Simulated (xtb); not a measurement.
# doublet [InNH3Cl3]−: an attempt with xtb

Aim: an optimisation and a trajectory of [InNH3Cl3]−.

The calculation is run with xtb 6.7.1.

3 further runs of the same task are left out: 3 set aside as unsound or not needed.

**1. The structure to begin with**

[InNH3Cl3]− has 8 atoms, charge -1, and is taken as a doublet. SMILES of the parent species: `[NH3]->[In]([Cl])([Cl])[Cl]`. Geometry: a GFN2-xTB relaxation, a rough one for these elements and not checked as a minimum. That shape belongs to the parent species and isn't relaxed for this state. The run starts from this shape.

Bond lengths: In1–N2 2.411 Å, In1–Cl6 2.302 Å, In1–Cl7 2.302 Å, In1–Cl8 2.302 Å, N2–H3 1.016 Å, N2–H4 1.016 Å, N2–H5 1.016 Å. Some angles: N2–In1–Cl6 96.7°, N2–In1–Cl7 96.7°, N2–In1–Cl8 96.6°, Cl6–In1–Cl7 118.7°, Cl6–In1–Cl8 118.6°, Cl7–In1–Cl8 118.7°, In1–N2–H3 110.0°, In1–N2–H4 110.0°, In1–N2–H5 110.0°, H3–N2–H4 108.9°.

**2. The job**

xcontrol

```
$chrg -1
$spin 1
$md
   temp=300
   time=1
   step=1
   dump=40
   hmass=1
   shake=0
$end
```

input.xyz

```xyz
9

In    -0.00096     0.00246    -1.23550
N      0.00086    -0.00168     1.17511
H     -0.95220     0.04769     1.52430
H      0.52155     0.79822     1.52400
H      0.43462    -0.85324     1.52075
Cl     2.28559    -0.01721    -1.50457
Cl    -1.12883     1.99211    -1.49956
Cl    -1.16062    -1.96835    -1.50452
```

The run is started by

```console
$ xtb input.xyz --gbsa ch2cl2 --cycles 30 --iterations 60 --input xcontrol --gfn 2 --omd > xtb.out
```

Standard output:

```text
* xtb version 6.7.1
########################################################################
[ERROR] Program stopped due to fatal error
-2- reading geometry input 'input.xyz' failed
-1- Error: Atom number missmatch in xyz file
 --> input.xyz:1:1
  |
1 | 9
  | ^ found 8 atoms in input
  |
########################################################################
```

Standard error:

```text
ERROR STOP
Error termination. Backtrace:
abnormal termination of xtb
```

It took 0.017 s on 1 thread of Arm Neoverse V2, shared host.

**3. Diagnosis**

The program refused the input.

The log says `1- Error: Atom number missmatch in xyz file`. What is wrong: an atom count or index doesn't match the structure.
